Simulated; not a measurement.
# RbHfC4: a trial structure relaxed, part 3 of 3

The task: take a trial cell of RbHfC4 to zero force and stress.

DFT PBE, scalar-relativistic, plane waves, PAW. The steps go on from the part before.

## Step 4: Full relaxation

The end of the coarse run is made exact in the group found at a tolerance of 0.06 Å and reduced to its primitive cell.

Contents of input.yaml:

```yaml
crystal:
  lattice:
    - [0.0, 3.6703866901, 3.6703866901]
    - [3.6703866901, 0.0, 3.6703866901]
    - [3.6703866901, 3.6703866901, 0.0]
  atoms:
    - { symbol: Rb, position: [0.0, 0.0, 0.0] }
    - { symbol: Hf, position: [0.75, 0.75, 0.75] }
    - { symbol: C, position: [0.5749719397, 0.2750841809, 0.5749719397] }
    - { symbol: C, position: [0.5749719397, 0.5749719397, 0.5749719397] }
    - { symbol: C, position: [0.2750841809, 0.5749719397, 0.5749719397] }
    - { symbol: C, position: [0.5749719397, 0.5749719397, 0.2750841809] }
basis:
  ecutwfc: 420
kpoints:
  mp_grid: { grid: [10, 10, 10] }
hamiltonian:
  xc: pbe
scf:
  occupations: { method: gaussian, width: 0.1 }
output:
  forces: true
  stress: true
  eigenvalues: true
  write_density: true
  write_potential: true
  elf: true
  volumetric_format: npy
relax:
  adjacent_minimum: "off"
  f_tol: 0.01
  max_steps: 80
  cell: { stress_tol: 0.05 }
```

On the command line:

```console
> dft run input.yaml --threads 1 --pin off --max-ram 2048MiB --backend cpu --events-out ev --progress --plain --runs-dir out
```

Output:

```text
Warning: RAYON_NUM_THREADS=1 ignored (pool sized by the plan → 1); use --threads N
Engine: dft, aarch64-unknown-linux-gnu
Pseudopotentials: kind: paw
Pseudopotential: Rb, paw, valence charge 9, recommended cutoff 420 eV (normal), Rb.paw
Pseudopotential: Hf, paw, valence charge 26, recommended cutoff 420 eV (normal), Hf.paw
Pseudopotential: C, paw, valence charge 4, recommended cutoff 420 eV (normal), C.paw
Functional definition: PBE
  parameter kappa = 0.804
  parameter beta = 0.06672455060314922
  exchange = pbe_x(kappa = kappa, mu = beta*pi^2/3)
  correlation = pbe_c(beta = beta)
Crystal: 6 atoms, lattice volume = 98.893 Å³
Basis set: ecut = 420 eV, 1917 PW (Γ), exchange–correlation on 72×72×72 points (8 copies of the dense FFT grid, shifted against one another)
Bands: 32, of which v1, the nominal top of the filled ones, is band 26 counted from 1 (25 counted from 0)
Symmetry: 24 space group operations
Space group: F-43m (ITA 216), of the structure as read, at distance tolerance 4.6e-5 Å
k-points: 47 of 1000 (time reversal used)
Non-local potential: Rb, projectors of the file, l = 0: 3, l = 1: 2, l = 2: 2
Non-local potential: Hf, projectors of the file, l = 0: 3, l = 1: 2, l = 2: 2, l = 3: 3
Non-local potential: C, projectors of the file, l = 0: 2, l = 1: 2, l = 2: 1
PAW form: soft (Blöchl's): semilocal exchange-correlation on the pseudo side does not see the compensation charge
PAW one-centre angular grid: Rb, 110 points (default); XC on 64 Gauss nodes
PAW one-centre angular grid: Hf, 590 points (default); XC on 64 Gauss nodes
PAW one-centre angular grid: C, 110 points (default); XC on 64 Gauss nodes
Initial density: superposition of atomic densities (neutral atoms: chi_scale 0, normalization atom), corrected by the library's trained network
Initial wavefunctions: pseudopotential atomic-orbital guess
Functional: x = pbe(κ = 0.804, μ = 0.2195149727645171), c = pbe(β = 0.06672455060314922)
SCF iter   1: F=—  HF=-19987.132579 eV  |F-HF|=—  |Δ(HF+E_count)|=         —  Δρ=9.91e-3  dr2=1.88e-1  ethr=1.77e-3  ⟨swp⟩=7.4  Hψ=7362  notcnv=0
preconditioner: auto → LDOS  [metal: Δε(μ)=0.006 eV  Ē_g=12.284 eV  σ=0.100 eV  W_gap=0.03  n_scr=26 (ndim 8)  ℏωp=23.9 eV  f_vac=0.125  D(μ)=5.88/eV (n_scr^D=58)  β→1.0]
SCF iter   2: F=—  HF=-19987.102123 eV  |F-HF|=—  |Δ(HF+E_count)|=   3.05e-2  Δρ=4.81e-3  dr2=3.17e-2  ethr=3.68e-4  ⟨swp⟩=2.7  Hψ=3122  notcnv=0  defer=59
SCF iter   3: F=—  HF=-19987.101651 eV  |F-HF|=—  |Δ(HF+E_count)|=   4.72e-4  Δρ=2.75e-3  dr2=1.90e-2  ethr=6.23e-5  ⟨swp⟩=2.0  Hψ=2616  notcnv=0  defer=59
SCF iter   4: F=—  HF=-19987.099118 eV  |F-HF|=—  |Δ(HF+E_count)|=   2.53e-3  Δρ=1.06e-3  dr2=1.23e-3  ethr=3.72e-5  ⟨swp⟩=2.0  Hψ=2397  notcnv=0  defer=59
SCF iter   5: F=—  HF=-19987.099026 eV  |F-HF|=—  |Δ(HF+E_count)|=   9.19e-5  Δρ=7.26e-4  dr2=7.25e-4  ethr=2.40e-6  ⟨swp⟩=2.3  Hψ=2531  notcnv=0  defer=59
SCF iter   6: F=—  HF=-19987.098594 eV  |F-HF|=—  |Δ(HF+E_count)|=   4.32e-4  Δρ=1.51e-4  dr2=2.12e-5  ethr=1.42e-6  ⟨swp⟩=2.0  Hψ=2660  notcnv=0  defer=59
SCF iter   7: F=—  HF=-19987.098629 eV  |F-HF|=—  |Δ(HF+E_count)|=   3.41e-5  Δρ=3.46e-5  dr2=1.69e-6  ethr=4.16e-8  ⟨swp⟩=2.0  Hψ=2441  notcnv=0  defer=59
SCF iter   8: F=-19987.098632 eV  HF=-19987.098632 eV  |F-HF|=6.75e-8  |Δ(HF+E_count)|=   3.04e-6  Δρ=7.40e-6  dr2=9.90e-8  ethr=1.96e-10  ⟨swp⟩=15.5  Hψ=13518  notcnv=0
SCF 1 converged in 8 iterations: F = -19987.098632 eV  dr2 = 9.90e-8
relax step   1: F+E_penalty+E_count = -19987.09863165 eV  Δ(F+E_penalty+E_count) = +0.000e0 eV  max|allowed force component| = 4.701e-2 eV/Å  Δτ_max = 0.0000 Å  P = +0.016 GPa  Ω = 98.893 Å³  (8 SCF iters, dr2 threshold 1.00e-7 eV, accepted)
Crystal: 6 atoms, lattice volume = 98.726 Å³
Initial density: handed on by an earlier stage of this run
Initial wavefunctions: those handed on with the density
iter 1 solved again at ethr=2.82e-7 eV; its pass at ethr=3.10e-3 eV (dr2=1.44e-4 eV) is discarded
SCF iter   1: F=—  HF=-19987.099056 eV  |F-HF|=—  |Δ(HF+E_count)|=         —  Δρ=2.56e-4  dr2=1.38e-4  ethr=2.82e-7  ⟨swp⟩=2.4  Hψ=7796  notcnv=0
preconditioner: auto → LDOS  [metal: Δε(μ)=0.018 eV  Ē_g=12.298 eV  σ=0.100 eV  W_gap=0.10  n_scr=26 (ndim 8)  ℏωp=23.9 eV  f_vac=0.131  D(μ)=6.08/eV (n_scr^D=58)  β→1.0]
SCF iter   2: F=—  HF=-19987.099027 eV  |F-HF|=—  |Δ(HF+E_count)|=   2.90e-5  Δρ=1.36e-4  dr2=2.58e-5  ethr=2.70e-7  ⟨swp⟩=2.0  Hψ=1969  notcnv=0
SCF iter   3: F=—  HF=-19987.099024 eV  |F-HF|=—  |Δ(HF+E_count)|=   3.55e-6  Δρ=7.47e-5  dr2=1.21e-5  ethr=5.07e-8  ⟨swp⟩=2.7  Hψ=2701  notcnv=0
SCF iter   4: F=—  HF=-19987.099026 eV  |F-HF|=—  |Δ(HF+E_count)|=   2.55e-6  Δρ=6.77e-5  dr2=9.38e-6  ethr=2.37e-8  ⟨swp⟩=2.0  Hψ=2256  notcnv=0
SCF iter   5: F=—  HF=-19987.099022 eV  |F-HF|=—  |Δ(HF+E_count)|=   4.78e-6  Δρ=1.95e-5  dr2=7.39e-7  ethr=1.84e-8  ⟨swp⟩=2.0  Hψ=2664  notcnv=0
SCF iter   6: F=-19987.099022 eV  HF=-19987.099022 eV  |F-HF|=2.63e-9  |Δ(HF+E_count)|=   1.71e-8  Δρ=3.07e-6  dr2=1.38e-8  ethr=2.71e-10  ⟨swp⟩=8.2  Hψ=11369  notcnv=0
SCF 2 converged in 6 iterations: F = -19987.099022 eV  dr2 = 1.38e-8
relax step   2: F+E_penalty+E_count = -19987.09902160 eV  Δ(F+E_penalty+E_count) = -3.900e-4 eV  max|allowed force component| = 2.111e-2 eV/Å  Δτ_max = 0.0009 Å  P = +0.126 GPa  Ω = 98.726 Å³  energy of the carried Pulay correction = +2.408e-4 eV  (6 SCF iters, dr2 threshold 1.38e-7 eV, accepted)
Crystal: 6 atoms, lattice volume = 98.818 Å³
iter 1 solved again at ethr=1.40e-7 eV; its pass at ethr=3.10e-3 eV (dr2=7.13e-5 eV) is discarded
SCF iter   1: F=—  HF=-19987.098971 eV  |F-HF|=—  |Δ(HF+E_count)|=         —  Δρ=2.08e-4  dr2=7.32e-5  ethr=1.40e-7  ⟨swp⟩=2.0  Hψ=7706  notcnv=0
preconditioner: auto → LDOS  [metal: Δε(μ)=0.018 eV  Ē_g=12.293 eV  σ=0.100 eV  W_gap=0.10  n_scr=26 (ndim 8)  ℏωp=23.9 eV  f_vac=0.131  D(μ)=6.09/eV (n_scr^D=58)  β→1.0]
SCF iter   2: F=—  HF=-19987.098953 eV  |F-HF|=—  |Δ(HF+E_count)|=   1.75e-5  Δρ=7.36e-5  dr2=3.93e-6  ethr=1.40e-7  ⟨swp⟩=2.0  Hψ=2476  notcnv=0
SCF iter   3: F=—  HF=-19987.098950 eV  |F-HF|=—  |Δ(HF+E_count)|=   3.24e-6  Δρ=2.07e-5  dr2=9.37e-7  ethr=7.71e-9  ⟨swp⟩=2.0  Hψ=2479  notcnv=0
SCF iter   4: F=—  HF=-19987.098950 eV  |F-HF|=—  |Δ(HF+E_count)|=   1.88e-7  Δρ=1.34e-5  dr2=2.07e-7  ethr=1.84e-9  ⟨swp⟩=2.0  Hψ=2712  notcnv=0
SCF iter   5: F=—  HF=-19987.098950 eV  |F-HF|=—  |Δ(HF+E_count)|=   1.36e-7  Δρ=5.21e-6  dr2=5.83e-8  ethr=4.05e-10  ⟨swp⟩=2.0  Hψ=2712  notcnv=0
SCF iter   6: F=-19987.098950 eV  HF=-19987.098950 eV  |F-HF|=1.49e-8  |Δ(HF+E_count)|=   4.31e-9  Δρ=3.28e-6  dr2=2.39e-8  ethr=7.78e-11  ⟨swp⟩=8.9  Hψ=9357  notcnv=0
SCF 3 converged in 6 iterations: F = -19987.098950 eV  dr2 = 2.39e-8
relax step   3: F+E_penalty+E_count = -19987.09894989 eV  Δ(F+E_penalty+E_count) = +7.171e-5 eV  max|allowed force component| = 1.292e-3 eV/Å  Δτ_max = 0.0004 Å  P = -0.007 GPa  Ω = 98.818 Å³  energy of the carried Pulay correction = +1.085e-4 eV  (6 SCF iters, dr2 threshold 3.97e-8 eV, accepted)
Initial wavefunctions: pseudopotential atomic-orbital guess (no wavefunctions were taken with the density)
iter 1 solved again at ethr=1.22e-7 eV; its pass at ethr=3.10e-3 eV (dr2=6.22e-5 eV) is discarded
SCF iter   1: F=—  HF=-19987.098835 eV  |F-HF|=—  |Δ(HF+E_count)|=         —  Δρ=4.60e-6  dr2=2.77e-8  ethr=1.22e-7  ⟨swp⟩=4.0  Hψ=11631  notcnv=0
preconditioner: auto → LDOS  [metal: Δε(μ)=0.018 eV  Ē_g=12.294 eV  σ=0.100 eV  W_gap=0.10  n_scr=26 (ndim 8)  ℏωp=23.9 eV  f_vac=0.131  D(μ)=6.09/eV (n_scr^D=58)  β→1.0]
SCF iter   2: F=—  HF=-19987.098837 eV  |F-HF|=—  |Δ(HF+E_count)|=   1.49e-6  Δρ=2.47e-6  dr2=9.47e-9  ethr=5.43e-11  ⟨swp⟩=3.1  Hψ=3633  notcnv=0
SCF iter   3: F=—  HF=-19987.098837 eV  |F-HF|=—  |Δ(HF+E_count)|=   2.41e-9  Δρ=1.88e-6  dr2=5.76e-9  ethr=1.86e-11  ⟨swp⟩=2.0  Hψ=2491  notcnv=0
SCF iter   4: F=—  HF=-19987.098837 eV  |F-HF|=—  |Δ(HF+E_count)|=   2.58e-9  Δρ=7.99e-7  dr2=6.62e-10  ethr=1.13e-11  ⟨swp⟩=2.0  Hψ=2691  notcnv=0
SCF iter   5: F=—  HF=-19987.098837 eV  |F-HF|=—  |Δ(HF+E_count)|=  2.18e-10  Δρ=4.24e-7  dr2=1.60e-10  ethr=1.30e-12  ⟨swp⟩=2.0  Hψ=2604  notcnv=0
SCF iter   6: F=-19987.098837 eV  HF=-19987.098837 eV  |F-HF|=7.28e-12  |Δ(HF+E_count)|=  2.91e-11  Δρ=6.22e-8  dr2=4.58e-12  ethr=1.00e-12  ⟨swp⟩=8.3  Hψ=8311  notcnv=0
SCF 4 converged in 6 iterations: F = -19987.098837 eV  dr2 = 4.58e-12
relax step   4: F+E_penalty+E_count = -19987.09883652 eV  Δ(F+E_penalty+E_count) = +1.134e-4 eV  max|allowed force component| = 1.276e-3 eV/Å  Δτ_max = 0.0000 Å  P = -0.009 GPa  Ω = 98.818 Å³  stress off target by 8.52e-3 GPa  SCF on the basis re-selected at this cell (its energy is not comparable with the rows above)  (6 SCF iters)
basis re-selected at this cell: Δ(F+E_penalty+E_count) = +1.134e-4 eV, ΔP = -0.001 GPa vs the last step (what re-selecting the basis moved, of the pressure what is left beyond the Pulay correction that the steps carried, after the strain that the cell walked since its last selection, with what the two solves' SCF thresholds leave and, on support functions, any second-order correction that the steps lacked; it is no measure of the basis error at this ecutwfc). This SCF's stress stands 8.52e-3 GPa from its target on what of the cell is left free (relax.cell.stress_tol is 5.00e-2 GPa) and its largest allowed force component is 1.28e-3 eV/Å (relax.f_tol is 1.00e-2 eV/Å): within both
SCF converged after 6 iterations
Free energy (F): -19987.098837 eV
Harris-Foulkes:  -19987.098837 eV  (|F-HF|=7.28e-12)
Internal energy: -19987.068386 eV  (E = F + TS)
E sigma→0 (E₀):  -19987.083611 eV
Entropy (-TS):   -0.030451 eV (-5.075 meV/atom)
Fermi energy:    10.011284 eV
--- Per-component energies (eV) ---
  E_band       = -268.158893
  E_kinetic    = 972.999175
  E_local      = -8562.836827  (includes V_loc(G=0)·N_el)
  E_nonlocal   = -963.442217
  E_hartree    = 3782.946185
  E_xc         = -622.773157
  E_vxc        = -641.086243  (∫ρ·V_xc dr)
  E_paw        = -9941.203812  (= ΣΔE_a)
  E_vpaw       = 1360.314834  (= ΣTr[D̂ρ^β])
  E_aug_tail   = 0.000026  (compensation charges beyond the density's cutoff)
  E_ewald      = -4652.757758
  E_smearing   = -0.030451  (= −TS)
  E_closure    = -0.000000  (closes the sum)
  Σ components = -19987.098837   (vs F -19987.098837, Δ=0.00e0)
--- Forces (eV/Å), atoms counted from 1 ---
  atom   1  Rb     0.00000000     0.00000000    -0.00000000
  atom   2  Hf     0.00000000     0.00000000    -0.00000000
  atom   3  C      0.00127628    -0.00127628     0.00127628
  atom   4  C     -0.00127628    -0.00127628    -0.00127628
  atom   5  C     -0.00127628     0.00127628     0.00127628
  atom   6  C      0.00127628     0.00127628    -0.00127628
  max |Σ_I F_I| component: 2.97e-16 eV/Å
--- Stress (GPa, compression-positive) ---
       -0.008523       0.000000       0.000000
        0.000000      -0.008523       0.000000
        0.000000      -0.000000      -0.008523
  P = ⅓ Tr σ = -0.0085 GPa (-0.085 kbar)
--- Band table (eV; the first three rows and the last of 47) ---
  k-point 0: bands = ["-52.7685", "-21.5326", "-21.5326", "-21.5326", "-18.4764", "-10.6455", "-2.8101", "-2.8101", "-2.8101", "-2.7565", "-2.7229", "-2.7229", "-2.7229", "-2.7103", "-2.7103", "-2.7103", "0.2210", "0.2210", "0.2210", "2.2926", "6.1248", "6.1248", "6.1248", "6.2312", "6.2312", "11.3371", "11.3371", "11.3371", "12.6816", "12.6816", "13.5447", "15.7993"]
  k-point 1: bands = ["-52.7685", "-21.5337", "-21.5327", "-21.5327", "-18.4748", "-10.6442", "-2.8162", "-2.8084", "-2.8084", "-2.7543", "-2.7256", "-2.7256", "-2.7229", "-2.7040", "-2.7030", "-2.7030", "0.1358", "0.2025", "0.2025", "2.4442", "6.0443", "6.0813", "6.0813", "6.3503", "6.3503", "11.2403", "11.2403", "11.2794", "12.6019", "12.6019", "13.7767", "15.6642"]
  k-point 2: bands = ["-52.7685", "-21.5367", "-21.5330", "-21.5330", "-18.4706", "-10.6407", "-2.8271", "-2.8043", "-2.8043", "-2.7514", "-2.7276", "-2.7276", "-2.7229", "-2.6952", "-2.6885", "-2.6885", "-0.0345", "0.1554", "0.1554", "2.7991", "5.8426", "6.0540", "6.0540", "6.5823", "6.5823", "10.9718", "10.9718", "11.1887", "12.4539", "12.4539", "14.1023", "14.9817"]
  k-point 46: bands = ["-52.7685", "-21.5445", "-21.5370", "-21.5349", "-18.4547", "-10.6160", "-3.0180", "-2.8741", "-2.7947", "-2.7720", "-2.7293", "-2.7258", "-2.7253", "-2.7146", "-2.6980", "-2.6520", "0.0922", "0.1296", "0.2347", "3.6670", "5.1295", "5.8397", "5.8820", "6.9051", "7.4360", "9.7532", "10.0127", "11.4422", "12.3488", "12.8393", "13.8779", "14.8704"]
--- Relaxed structure (3 steps of the walk, 3 accepted, 1 SCFs on fresh bases) ---
  F+E_penalty+E_count = -19987.09883652 eV   max|allowed force component| = 1.276e-3 eV/Å   (the final SCF, on the basis selected at the relaxed cell)
  cell:  # Å, volume = 98.8178 Å³
    - [-1.273843008223895e-35, 3.669456276858522, 3.669456276858522]
    - [3.669456276858522, 1.7515341363078608e-34, 3.669456276858522]
    - [3.669456276858522, 3.669456276858522, -5.509371010568356e-34]
  atoms:
    - { symbol: Rb, position: [-3.076998034163149e-21, 9.230994102490002e-21, -6.153996068328993e-22] }
    - { symbol: Hf, position: [0.7500000000000002, 0.7500000000000002, 0.7500000000000002] }
    - { symbol: C, position: [0.5750770325120997, 0.2747689024637011, 0.5750770325120997] }
    - { symbol: C, position: [0.5750770325120997, 0.5750770325120997, 0.5750770325120997] }
    - { symbol: C, position: [0.2747689024637011, 0.5750770325120997, 0.5750770325120997] }
    - { symbol: C, position: [0.5750770325120997, 0.5750770325120997, 0.2747689024637011] }
```

It took 75 s on 1 thread of Arm Neoverse V1, shared host; peak memory 0.42 GiB.

Relaxation path:

| step | E - E(step 1) (eV/cell) | largest force component (eV/Å) | pressure (GPa) | volume (Å³) |
| --- | --- | --- | --- | --- |
| 1 | 0.0000 | 0.0470 | 0.02 | 98.89 |
| 2 | -0.0004 | 0.0211 | 0.13 | 98.73 |
| 3 | -0.0003 | 0.0013 | -0.01 | 98.82 |
| 4 | -0.0002 | 0.0013 | -0.01 | 98.82 |

Step 1 is the start. Step 4 repeats the geometry before it on a plane-wave basis chosen anew for that cell, so its energy need not be comparable with the rows above.

Lengths and angles in the start's conventional setting:

|  | before | after | change |
| --- | --- | --- | --- |
| a (Å) | 7.341 | 7.339 | 0.0 % |
| b (Å) | 7.341 | 7.339 | 0.0 % |
| c (Å) | 7.341 | 7.339 | 0.0 % |
| volume (Å³/atom) | 16.48 | 16.47 | -0.1 % |
| shortest distance (Å) | 1.557 | 1.558 | +0.1 % |
| space group (0.01 Å) | F-43m | F-43m | same |

Forces and stress were held to the start's 24 operations: a distortion of lower symmetry was not tested.

Axes a, b and c in the maps are those of this run's conventional cell (a, b, c = 7.339, 7.339, 7.339 Å).

Density in a lattice plane of the grid's cell (edges 7.34 and 7.34 Å, at 0.075 of the third edge), which holds C.

Ten even steps from ' ' (0.02 e/Å³) to '@' (1.98 e/Å³):
```
%%##==..        ..::--==**%%%%##==..      ..==##
==--..            ....--++%%@@%%==..        ::--
..                    ..--++**++--..            
                        ....::::....            
                                                
..                                    ....::::..
--..                    ..            ..--++**++
++--....            ..--==--::        ..==%%@@%%
**==--::..        ..==##%%##==..      ..==##%%%%
******==::..      ::++@@@@@@++::      ..::==****
**%%%%##==..      ..==##%%##==..        ..::--==
++%%@@%%==..        ::--==--..            ....--
--++**++--..            ..                    ..
....::::....                                    
                                                
              ....::::....                      
..            ..--++**++--..                    
==--::        ..==%%@@%%++--....            ..--
%%##==..      ..==##%%%%**==--::..        ..==##
@@@@++::      ..::==**********==::..      ::++@@
```
Columns run along the first of these edges and rows up along the second, over one cell in 24 and 20 even steps from the bottom left corner. Atoms in the plane (fractional): C at (0.42, 0.08), C at (0.92, 0.58), C at (0.08, 0.42), C at (0.58, 0.92).

ELF in the same plane.

Values, 12 rows by 12 columns:
```
0.87 0.81 0.12 0.06 0.27 0.40 0.60 0.05 0.85 0.46 0.07 0.79
0.21 0.12 0.02 0.05 0.14 0.27 0.70 0.85 0.81 0.19 0.04 0.07
0.21 0.06 0.05 0.04 0.05 0.06 0.21 0.46 0.19 0.11 0.19 0.46
0.70 0.27 0.14 0.05 0.02 0.12 0.21 0.08 0.04 0.19 0.81 0.85
0.60 0.40 0.27 0.06 0.12 0.81 0.87 0.79 0.08 0.46 0.85 0.05
0.74 0.60 0.70 0.21 0.21 0.87 0.74 0.87 0.21 0.21 0.70 0.60
0.60 0.05 0.85 0.46 0.07 0.79 0.87 0.81 0.12 0.06 0.27 0.40
0.70 0.85 0.81 0.19 0.04 0.07 0.21 0.12 0.02 0.05 0.14 0.27
0.21 0.46 0.19 0.11 0.19 0.46 0.21 0.06 0.05 0.04 0.05 0.06
0.21 0.08 0.04 0.19 0.81 0.85 0.70 0.27 0.14 0.05 0.02 0.12
0.87 0.79 0.08 0.46 0.85 0.05 0.60 0.40 0.27 0.06 0.12 0.81
0.74 0.87 0.21 0.21 0.70 0.60 0.74 0.60 0.70 0.21 0.21 0.87
```
Columns run along the first of these edges and rows up along the second, over one cell in 12 and 12 even steps from the bottom left corner. Atoms in the plane (fractional): C at (0.42, 0.08), C at (0.92, 0.58), C at (0.08, 0.42), C at (0.58, 0.92).

Both are smooth fields of the valence electrons: close to the nuclei they are not physical.

Maxima of ELF outside the ion cores: 0.90 on the C–Hf line, 0.7 Å from C; 0.85 on the C–C line, 0.8 Å from C.

## Step 5: Changed: ecutrho_ratio 12, occupations.method cold, occupations.width 0.15

input.yaml, as its differences from that of step 4:

```diff
@@ -14,2 +14,3 @@
   ecutwfc: 420
+  ecutrho_ratio: 12
 kpoints:
@@ -19,11 +20,7 @@
 scf:
-  occupations: { method: gaussian, width: 0.1 }
+  occupations: { method: cold, width: 0.15 }
 output:
   forces: true
+  eigenvalues: true
   stress: true
-  eigenvalues: true
-  write_density: true
-  write_potential: true
-  elf: true
-  volumetric_format: npy
 relax:
```

On the command line:

```console
> dft run input.yaml --threads 1 --pin off --max-ram 2048MiB --backend cpu --events-out ev --progress --plain --runs-dir out
```

Output, shortened:

```text
Warning: RAYON_NUM_THREADS=1 ignored (pool sized by the plan → 1); use --threads N
[...]
Pseudopotentials: kind: paw
Pseudopotential: Rb, paw, valence charge 9, recommended cutoff 420 eV (normal), Rb.paw
Pseudopotential: Hf, paw, valence charge 26, recommended cutoff 420 eV (normal), Hf.paw
Pseudopotential: C, paw, valence charge 4, recommended cutoff 420 eV (normal), C.paw
Functional definition: PBE
[...]
Crystal: 6 atoms, lattice volume = 98.893 Å³
[...]
  atoms:
    - { symbol: Rb, position: [-1.1692592529820974e-20, -5.538596461494304e-21, 1.1692592529820974e-20] }
    - { symbol: Hf, position: [0.75, 0.75, 0.75] }
    - { symbol: C, position: [0.5750812436858741, 0.2747562689423778, 0.5750812436858741] }
    - { symbol: C, position: [0.5750812436858741, 0.5750812436858741, 0.5750812436858741] }
    - { symbol: C, position: [0.2747562689423778, 0.5750812436858741, 0.5750812436858741] }
    - { symbol: C, position: [0.5750812436858741, 0.5750812436858741, 0.2747562689423778] }
```

Wall time 76 s (1 thread of Arm Neoverse V1, shared host); peak memory 0.61 GiB.

```
    run     ending        energy change  pressure (GPa)  gap (eV)  force (eV/Å)  cycles  time
 step 4  converged                    0             0.0      0.00          0.00       -  75 s
variant  converged  -0.2 meV/atom (σ→0)             0.0      0.00          0.00      28  76 s
```

Changing the numerical grids and smearing leaves the energy as it was (-0.2 meV/atom).

## Step 6: Summary of results

The summary covers parts 1 to 3. Changes of volume or cell count from the first structure of part 1.

```
                              quantity                                                                      value
symmetry at the end (tolerance 0.05 Å)                                                space group F-43m (No. 216)
                     conventional cell  a = 7.339 Å, b = 7.339 Å, c = 7.339 Å, α = 90.00°, β = 90.00°, γ = 90.00°
                                volume                                                              16.47 Å³/atom
              energy over the elements                                                              +0.90 eV/atom
                       gap on the mesh                                                               none (metal)
```

In words: The space group F-43m (No. 216) is kept, and the volume per atom shrinks by 12.9 % from the first guess. With a positive formation energy it can't be a ground state. No finished test with a distortion of lower symmetry is shown, so the end may be a saddle point. Spin-orbit coupling is left out for Hf.
